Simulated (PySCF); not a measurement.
# C2H7GaS: NMR shifts and electronic excitations at several levels of theory, part 2 of 2

PySCF 2.14.0. Atoms count from 0.

### Step 9. NMR shieldings: PBE0/pcSseg-0

Job settings and geometry (Å):

```
{"job": {"kind": "nmr", "xc": "PBE0", "basis": "pcSseg-0", "pop": true}, "charge": 0, "multiplicity": 1}
C     -2.474591    -0.120290     0.284886
S     -0.922990    -0.809613     0.950548
Ga     0.633706     0.280219    -0.157646
C      2.499998    -0.124931     0.286025
H     -3.106999    -0.946966    -0.066831
H     -3.005375     0.418555     1.081777
H     -2.288233     0.568016    -0.550996
H      0.098600     1.307530    -1.219345
H      2.628361    -1.195100     0.505664
H      2.794995     0.438902     1.185657
H      3.179992     0.157707    -0.530295
```

Level: GIAO PBE0/pcSseg-0 NMR shielding, non-relativistic, gas phase.

The log of the run:

```text
coarse grid: 41400 points
cycle   1  E = -2400.1013417883  dE = -9.318e-01  |g| = 3.480e-01  |ddm| = 3.143e+00
cycle   2  E = -2400.0893722187  dE =  1.197e-02  |g| = 3.965e-01  |ddm| = 1.149e+00
cycle   3  E = -2400.1370670858  dE = -4.769e-02  |g| = 2.894e-02  |ddm| = 6.292e-01
cycle   4  E = -2400.1372889679  dE = -2.219e-04  |g| = 1.359e-02  |ddm| = 6.297e-02
cycle   5  E = -2400.1373409391  dE = -5.197e-05  |g| = 2.881e-03  |ddm| = 2.288e-02
cycle   6  E = -2400.1373431928  dE = -2.254e-06  |g| = 3.354e-04  |ddm| = 4.048e-03
final grid: 85056 points
cycle   7  E = -2400.1373170229  dE = -3.079e-08  |g| = 2.493e-04  |ddm| = 1.383e-03
cycle   8  E = -2400.1373170257  dE = -2.769e-09  |g| = 2.383e-04  |ddm| = 8.355e-04
cycle   9  E = -2400.1373170415  dE = -1.585e-08  |g| = 4.061e-05  |ddm| = 3.608e-04
cycle  10  E = -2400.1373170419  dE = -4.284e-10  |g| = 2.135e-06  |ddm| = 5.136e-05
converged SCF energy = -2400.1373170419

GIAO shielding tensors (ppm)
atom      isotropic    diamagn.    paramagn.     s11        s22        s33       span
  0 C      172.767     254.114     -81.347    154.745    165.337    198.219     43.473
  1 S      567.734    1057.192    -489.458    315.025    670.286    717.890    402.865
  2 Ga    1299.465    2629.662   -1330.197   1131.850   1346.267   1420.276    288.426
  3 C      193.750     255.554     -61.805    179.244    198.348    203.657     24.413
  4 H       30.464      29.962       0.502     24.765     27.732     38.894     14.129
  5 H       30.501      29.942       0.560     24.886     27.760     38.859     13.973
  6 H       30.973      29.471       1.503     25.301     30.380     37.238     11.936
  7 H       25.899      28.940      -3.040     20.452     21.526     35.719     15.267
  8 H       32.301      30.048       2.253     26.948     30.736     39.218     12.270
  9 H       32.557      29.950       2.607     27.573     29.828     40.268     12.695
 10 H       32.427      30.004       2.423     27.720     29.016     40.545     12.824
```

Run time: 9.3 s. Hardware: 1 thread of Arm Neoverse N1, shared host; peak memory 0.44 GiB.

This run: δ C0 20.8, C3 -0.2, S1 -52, Ga2 615, H7 6.93, H4 2.19 ppm (means over like atoms).

### Step 10. Excited states and response: HF/def2-SVPD

The job, as its differences from that of step 9:

```diff
@@ -1,2 +1,2 @@
-{"job": {"kind": "nmr", "xc": "PBE0", "basis": "pcSseg-0", "pop": true}, "charge": 0, "multiplicity": 1}
+{"job": {"kind": "uv", "xc": "HF", "basis": "def2-SVPD", "ip": true}, "charge": 0, "multiplicity": 1}
 C     -2.474591    -0.120290     0.284886
```

Method: TDDFT HF/def2-SVPD, vertical, gas phase, core orbitals frozen in the response.

The log of the run:

```text
final grid: 85056 points
cycle   1  E = -2400.1414093254  dE = -3.729e-01  |g| = 3.818e-01  |ddm| = 3.505e+00
cycle   2  E = -2400.1886225831  dE = -4.721e-02  |g| = 1.915e-01  |ddm| = 7.193e-01
cycle   3  E = -2400.1965798078  dE = -7.957e-03  |g| = 5.247e-02  |ddm| = 3.124e-01
cycle   4  E = -2400.1975348923  dE = -9.551e-04  |g| = 1.304e-02  |ddm| = 1.077e-01
cycle   5  E = -2400.1975917723  dE = -5.688e-05  |g| = 3.597e-03  |ddm| = 2.387e-02
cycle   6  E = -2400.1975993744  dE = -7.602e-06  |g| = 9.946e-04  |ddm| = 1.066e-02
cycle   7  E = -2400.1976000562  dE = -6.818e-07  |g| = 3.629e-04  |ddm| = 3.165e-03
cycle   8  E = -2400.1976001458  dE = -8.962e-08  |g| = 7.975e-05  |ddm| = 1.192e-03
cycle   9  E = -2400.1976001513  dE = -5.515e-09  |g| = 2.338e-05  |ddm| = 3.218e-04
cycle  10  E = -2400.1976001517  dE = -3.820e-10  |g| = 7.413e-06  |ddm| = 7.090e-05
converged SCF energy = -2400.1976001517

Static polarisability (au): isotropic 72.654, principal 57.405 69.825 90.732

Singlet excitations
state   eV       nm        f      main configurations
  1   6.2812    197.4   0.08190   H->L+1 0.86
  2   6.4967    190.8   0.00088   H-1->L+1 0.81
  3   6.6005    187.8   0.00850   H->L+2 0.35, H->L+3 0.13, H->L+6 0.12
  4   6.8252    181.7   0.01734   H-2->L+1 0.81
  5   6.9538    178.3   0.07368   H->L 0.38, H->L+3 0.26
  6   7.8734    157.5   0.23318   H-1->L+3 0.29, H-1->L 0.28, H-1->L+2 0.16
  7   7.9557    155.8   0.00721   H->L 0.29, H->L+3 0.28, H->L+4 0.08
  8   7.9595    155.8   0.01235   H-1->L+2 0.30, H-1->L 0.14
  9   8.2823    149.7   0.00634   H->L+4 0.48, H->L+2 0.16, H->L+6 0.09
 10   8.3205    149.0   0.04187   H->L+5 0.81

Triplet excitations (Tamm-Dancoff, eV): 5.2093 5.8398 6.0708 6.2369
Vertical ionisation energy (delta-SCF) = 7.9746 eV
```

Run time: 27 s. Hardware: 1 thread of Arm Neoverse N1, shared host; peak memory 0.66 GiB.

Frontier orbitals and where they lie:

```
orbital      eV                       atoms
 HOMO−3  -13.10  S1 41 %, C0 24 %, Ga2 12 %
 HOMO−2  -11.26  C3 35 %, Ga2 26 %, H7 17 %
 HOMO−1  -10.50   S1 59 %, Ga2 17 %, C0 9 %
   HOMO   -9.55  S1 74 %, C0 11 %, Ga2 10 %
   LUMO    1.52           Ga2 78 %, H10 4 %
 LUMO+1    1.68  Ga2 55 %, S1 20 %, H7 11 %
 LUMO+2    2.50    S1 53 %, Ga2 7 %, C0 7 %
```

With each of the 10 states as a Gaussian band of 0.4 eV half-width at 1/e, the curve within the window shown has maxima at 193 nm (ε 4,000), 182 nm (ε 4,200), 157 nm (ε 11,000) L/(mol cm). Beyond the last state computed it falls off for lack of states. The curve at chosen wavelengths:

```tsv
nm	ε (L/mol/cm)
144	1431
147	3170
150	5794
153	8790
156	10712
159	10286
162	7866
165	5079
168	3300
171	2848
174	3246
177	3825
180	4154
182	4192
185	4101
188	4011
191	4004
194	4001
197	3862
200	3500
203	2935
206	2269
209	1620
212	1072
215	661
218	381
```

Ground-state properties from the same run:

```
           property  computed
  dipole moment (D)      1.45
polarisability (Å³)     10.77
 HOMO–LUMO gap (eV)     11.07
      −ε(HOMO) (eV)      9.55
```

### Step 11. Ultraviolet spectrum: LDA/def2-SVPD

The job, as its differences from that of step 10:

```diff
@@ -1,2 +1,2 @@
-{"job": {"kind": "uv", "xc": "HF", "basis": "def2-SVPD", "ip": true}, "charge": 0, "multiplicity": 1}
+{"job": {"kind": "uv", "xc": "LDA", "basis": "def2-SVPD", "ip": true}, "charge": 0, "multiplicity": 1}
 C     -2.474591    -0.120290     0.284886
```

Method: TDDFT LDA/def2-SVPD, vertical, gas phase, core orbitals frozen in the response.

The log of the run:

```text
coarse grid: 41400 points
cycle   1  E = -2397.7797570409  dE = -4.290e-01  |g| = 9.207e-01  |ddm| = 3.826e+00
cycle   2  E = -2397.4376527125  dE =  3.421e-01  |g| = 1.557e+00  |ddm| = 2.652e+00
cycle   3  E = -2397.9030354969  dE = -4.654e-01  |g| = 1.908e-01  |ddm| = 2.103e+00
cycle   4  E = -2397.9167490834  dE = -1.371e-02  |g| = 6.465e-02  |ddm| = 4.141e-01
cycle   5  E = -2397.9179016488  dE = -1.153e-03  |g| = 2.976e-02  |ddm| = 1.158e-01
cycle   6  E = -2397.9181703277  dE = -2.687e-04  |g| = 4.713e-03  |ddm| = 3.989e-02
cycle   7  E = -2397.9181757050  dE = -5.377e-06  |g| = 1.228e-03  |ddm| = 9.091e-03
final grid: 85056 points
cycle   8  E = -2397.9181441029  dE =  5.866e-07  |g| = 1.959e-03  |ddm| = 5.555e-03
cycle   9  E = -2397.9181417673  dE =  2.336e-06  |g| = 3.455e-03  |ddm| = 6.938e-03
cycle  10  E = -2397.9181451327  dE = -3.365e-06  |g| = 3.508e-04  |ddm| = 4.421e-03
cycle  11  E = -2397.9181451661  dE = -3.334e-08  |g| = 5.953e-05  |ddm| = 4.649e-04
cycle  12  E = -2397.9181451667  dE = -6.494e-10  |g| = 9.248e-06  |ddm| = 7.801e-05
converged SCF energy = -2397.9181451667

Static polarisability (au): isotropic 83.728, principal 62.351 79.717 109.116

Singlet excitations
state   eV       nm        f      main configurations
  1   4.5166    274.5   0.07564   H->L 0.95
  2   4.8656    254.8   0.00066   H-1->L 0.99
  3   5.3116    233.4   0.00139   H-2->L 0.98
  4   5.4218    228.7   0.04083   H->L+1 0.97
  5   5.5893    221.8   0.00217   H->L+2 0.96
  6   6.0288    205.7   0.00479   H->L+3 0.91, H->L+4 0.08
  7   6.2696    197.8   0.02878   H-1->L+1 0.77, H-1->L+2 0.16
  8   6.2952    197.0   0.00606   H->L+4 0.87
  9   6.5342    189.7   0.05302   H-1->L+2 0.67, H-1->L+3 0.15
 10   6.7779    182.9   0.07038   H-2->L+2 0.66, H-2->L+1 0.23, H-1->L+3 0.09

Triplet excitations (Tamm-Dancoff, eV): 3.6993 4.6035 5.0199 5.1919
Vertical ionisation energy (delta-SCF) = 9.1502 eV
Vertical electron affinity (delta-SCF) = -0.3767 eV
```

Wall time 1.8 min (1 thread of Arm Neoverse N1, shared host); peak memory 0.52 GiB.

This run: HOMO -5.94 eV, LUMO -2.01 eV; lowest singlet 4.52 eV.

### Step 12. Excited states and response: PBE/def2-SVPD

The job, as its differences from that of step 11:

```diff
@@ -1,2 +1,2 @@
-{"job": {"kind": "uv", "xc": "LDA", "basis": "def2-SVPD", "ip": true}, "charge": 0, "multiplicity": 1}
+{"job": {"kind": "uv", "xc": "PBE", "basis": "def2-SVPD", "ip": true}, "charge": 0, "multiplicity": 1}
 C     -2.474591    -0.120290     0.284886
```

With the program's defaults for keys left out, this is: TDDFT PBE/def2-SVPD, vertical, gas phase, core orbitals frozen in the response.

The log of the run:

```text
coarse grid: 41400 points
cycle   1  E = -2402.3671622859  dE = -4.388e-01  |g| = 8.615e-01  |ddm| = 3.859e+00
cycle   2  E = -2402.0722695788  dE =  2.949e-01  |g| = 1.450e+00  |ddm| = 2.618e+00
cycle   3  E = -2402.4834164916  dE = -4.111e-01  |g| = 1.627e-01  |ddm| = 2.003e+00
cycle   4  E = -2402.4933470095  dE = -9.931e-03  |g| = 5.828e-02  |ddm| = 3.647e-01
cycle   5  E = -2402.4943427599  dE = -9.958e-04  |g| = 2.374e-02  |ddm| = 1.045e-01
cycle   6  E = -2402.4945216697  dE = -1.789e-04  |g| = 4.211e-03  |ddm| = 3.419e-02
cycle   7  E = -2402.4945258005  dE = -4.131e-06  |g| = 9.339e-04  |ddm| = 6.969e-03
final grid: 85056 points
cycle   8  E = -2402.4945039786  dE =  2.621e-07  |g| = 1.398e-03  |ddm| = 5.068e-03
cycle   9  E = -2402.4945028383  dE =  1.140e-06  |g| = 2.373e-03  |ddm| = 5.092e-03
cycle  10  E = -2402.4945045241  dE = -1.686e-06  |g| = 2.595e-04  |ddm| = 3.294e-03
cycle  11  E = -2402.4945045421  dE = -1.800e-08  |g| = 4.165e-05  |ddm| = 3.457e-04
cycle  12  E = -2402.4945045424  dE = -3.502e-10  |g| = 6.801e-06  |ddm| = 6.087e-05
converged SCF energy = -2402.4945045424

Static polarisability (au): isotropic 82.395, principal 61.716 78.468 107.000

Singlet excitations
state   eV       nm        f      main configurations
  1   4.5964    269.7   0.07417   H->L 0.95
  2   4.9680    249.6   0.00044   H-1->L 0.99
  3   5.3837    230.3   0.03482   H->L+1 0.82, H-2->L 0.16
  4   5.4086    229.2   0.00453   H-2->L 0.81, H->L+1 0.17
  5   5.5824    222.1   0.00474   H->L+2 0.96
  6   5.9936    206.9   0.00087   H->L+3 0.95
  7   6.2259    199.1   0.02742   H-1->L+1 0.89
  8   6.3450    195.4   0.00952   H->L+4 0.94
  9   6.4872    191.1   0.03484   H-1->L+2 0.79, H-1->L+3 0.12
 10   6.7469    183.8   0.07615   H-2->L+1 0.46, H-2->L+2 0.45

Triplet excitations (Tamm-Dancoff, eV): 3.7501 4.6622 5.0659 5.1611
Vertical ionisation energy (delta-SCF) = 8.9652 eV
Vertical electron affinity (delta-SCF) = -0.4927 eV
```

Run time: 2.5 min. Hardware: 1 thread of Arm Neoverse N1, shared host; peak memory 0.58 GiB.

In short: HOMO -5.84 eV, LUMO -1.77 eV; lowest singlet 4.60 eV.

### Step 13. Run by run: NMR shifts

Shifts (ppm), means over like atoms, with basis size and wall time:

```
             run    C0    C3    H7    H4    H8   S1  Ga2  functions   time
     PBE0/6-31G*  17.6   1.2  6.91  2.33  0.26  -21  518         92   15 s
   PBE0/def2-SVP  17.7  -2.1  6.33  2.18  0.26   -4  536        113   16 s
  PBE0/def2-TZVP  18.4  -3.1  6.52  2.40  0.15  -19  584        189   36 s
    PBE0/cc-pVDZ  19.0  -1.1  6.48  2.27  0.28  -18  517        108   18 s
    PBE0/cc-pVTZ  18.7  -3.4  6.38  2.44  0.22  -20  554        235   53 s
PBE0/aug-cc-pVDZ  19.3  -2.2  6.64  2.49  0.26  -17  522        172   33 s
   PBE0/pcSseg-0  20.8  -0.2  6.93  2.19  0.40  -52  615         70  9.3 s
```

### Step 14. Run by run: electronic excitations

Excitations and ground-state properties, with basis size and wall time:

```
          run  lowest singlet (eV)  brightest (eV)      f  gap (eV)  α (Å³)  μ (D)  functions     time
 HF/def2-SVPD                 6.28            7.87  0.233     11.07   10.77   1.45        161     27 s
LDA/def2-SVPD                 4.52            4.52  0.076      3.94   12.41   1.03        161  1.8 min
PBE/def2-SVPD                 4.60            6.75  0.076      4.06   12.21   1.03        161  2.5 min
```

### Step 15. What came out

The summary covers parts 1 to 2.

| quantity | value |
| --- | --- |
| point group | C1 |
| rotational constants (main isotopes) | 10.10, 1.89, 1.63 GHz |
| 13C shifts against TMS (PBE0/6-31G*) | 17.6, 1.2 ppm |
| 1H shifts against TMS (PBE0/6-31G*, means over atoms taken as alike) | 6.91, 2.33, 0.26 ppm |
| 33S shifts against CS2 (PBE0/6-31G*) | -21 ppm |
| 71Ga shifts against GaH4- (PBE0/6-31G*) | 518 ppm |
| lowest singlet (HF/def2-SVPD) | 6.28 eV (197 nm), f = 0.082 |
| brightest single state of those computed | state 6, 7.87 eV, f = 0.233 |
| lowest triplet | 5.21 eV |
| vertical ionisation energy (ΔSCF) | 7.97 eV |
| range of the shift of Ga2 | 517 to 615 ppm |
| range of the lowest singlet | 4.52 to 6.28 eV |

Single values in the summary come from the first run of each kind that ended normally (PBE0/6-31G*; HF/def2-SVPD), which need not be the best level. The optimisation took 4 steps and gained 0.179 eV; among the close pairs (by a distance rule), Ga2–C3 changed most, from 2.084 to 1.961 Å. At PBE0/6-31G*: The widest tensor belongs to S1: span 312 ppm, with a paramagnetic part of -491 ppm. The lowest singlet, at 6.28 eV, is HOMO→LUMO+1 0.86 and is bright; of the 10 states computed, the strongest absorption comes from state 6 at 7.87 eV. The lowest triplet lies 1.07 eV below the lowest singlet (triplets in Tamm-Dancoff, singlets in full TDDFT). At HF/def2-SVPD, the highest states lie near or above the ionisation energy, where they hang on the basis. The orbital energy would give 9.55 eV for ionisation, ΔSCF gives 7.97 eV. In ppm, Ga2 moves most: its shift spreads over 97 ppm, from 517 (PBE0/cc-pVDZ) to 615 (PBE0/pcSseg-0). The lowest singlet runs from 4.52 eV (LDA/def2-SVPD) to 6.28 eV (HF/def2-SVPD), while the orbital gap spans 3.94 to 11.07 eV: the excitation energy moves far less from run to run than the orbital gap does. The lowest state need not be the same one in every run. The runs solved for a few states only, so the brightest column depends on that window. Spin-orbit coupling is left out, which matters for shieldings and couplings at and beside the heavy atoms.
